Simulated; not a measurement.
# PtCSe2O: the cost of one run

Method: DFT PBE+D3(BJ), scalar-relativistic, plane waves, PAW.

The COD entry's cell or inner coordinates are ideal or old and differ from later refinements, so a difference from it is no clean test against experiment.

4 further runs of the same task are left out: 1 that didn't finish, 3 set aside as unsound or not needed.

**1. The system as given**

The structure is trigonal, space group P-3m1 (No. 164). The conventional cell has a = 3.724 Å, b = 3.724 Å, c = 5.062 Å, α = 90.00°, β = 90.00°, γ = 120.00°. Around Pt (site symmetry -3m) lie 6 Se at 2.49 Å. Se (site symmetry 3m) is surrounded by 3 Pt at 2.49 Å.

Coordinates:

```
Pt Se
1.0
     3.72400    0.00000    0.00000
    -1.86200    3.22508    0.00000
     0.00000    0.00000    5.06200
Pt Se
1 2
Direct
  0.00000 0.00000 0.00000
  0.33333 0.66667 0.25000
  0.66667 0.33333 0.75000
```

Source of the structure: the Crystallography Open Database.

**7. Setting up the map**

Atoms count from 1 in the order of the input.

CO is moved over the surface cell; relaxed at each place: the height of the adsorbate's atoms; substrate rigid; the origin of the map has the adsorbate above Se3.

- position of C4 along the first surface vector, from above Se3: 6 values from 0.000 to 0.833, periodic
- position of C4 along the second surface vector, from above Se3: 6 values from 0.000 to 0.833, periodic

Relaxed at each point: the height of the adsorbate's atoms; substrate rigid. Points are written as (first, second).

The two vectors of the plane (Å): (3.707, 0.000, 0.000); (-1.853, 3.210, 0.000).

(The set-up runs are not shown.)

**8. The run at (0/6, 0/6) of the map's two axes**

The input, input.yaml:

```yaml
crystal:
  lattice:
    - [3.7070357568, 0.0, 0.0]
    - [-1.8535178784, 3.2103871381, 0.0]
    - [0.0, 0.0, 19.2990809901]
  atoms:
    - { symbol: Se, position: [0.6666666667, 0.3333333333, 0.2072637553] }
    - { symbol: Pt, position: [0.0, 0.0, 0.2758960646] }
    - { symbol: Se, position: [0.3333333333, 0.6666666667, 0.3445283738] }
    - { symbol: C, position: [0.3333333333, 0.6666666667, 0.4491965703] }
    - { symbol: O, position: [0.3333333333, 0.6666666667, 0.5087848999] }
basis:
  ecutwfc: 420
kpoints:
  mp_grid: { grid: [9, 9, 1] }
hamiltonian:
  xc: pbe
  pseudopotentials: { kind: paw, paw: { folder: soft_1 } }
  dispersion: d3bj
scf:
  occupations: { method: gaussian, width: 0.05 }
output:
  forces: true
  eigenvalues: true
relax:
  adjacent_minimum: "off"
  f_tol: 0.025
  max_steps: 16
  constraints: [{ sites: [0, 1, 2] }, { sites: [3, 4], fix: xy }]
efield:
  axis: 3
  dipole_correction: true
  ramp_width: 0.04
```

Launch:

```sh
> dft run input.yaml --threads 1 --pin off --max-ram 3072MiB --backend cpu --events-out ev --progress --plain --runs-dir out
```

What time and memory should one allow on 1 thread of Arm Neoverse V2, shared host?

About 2.1 min, with a peak of 0.46 GiB.
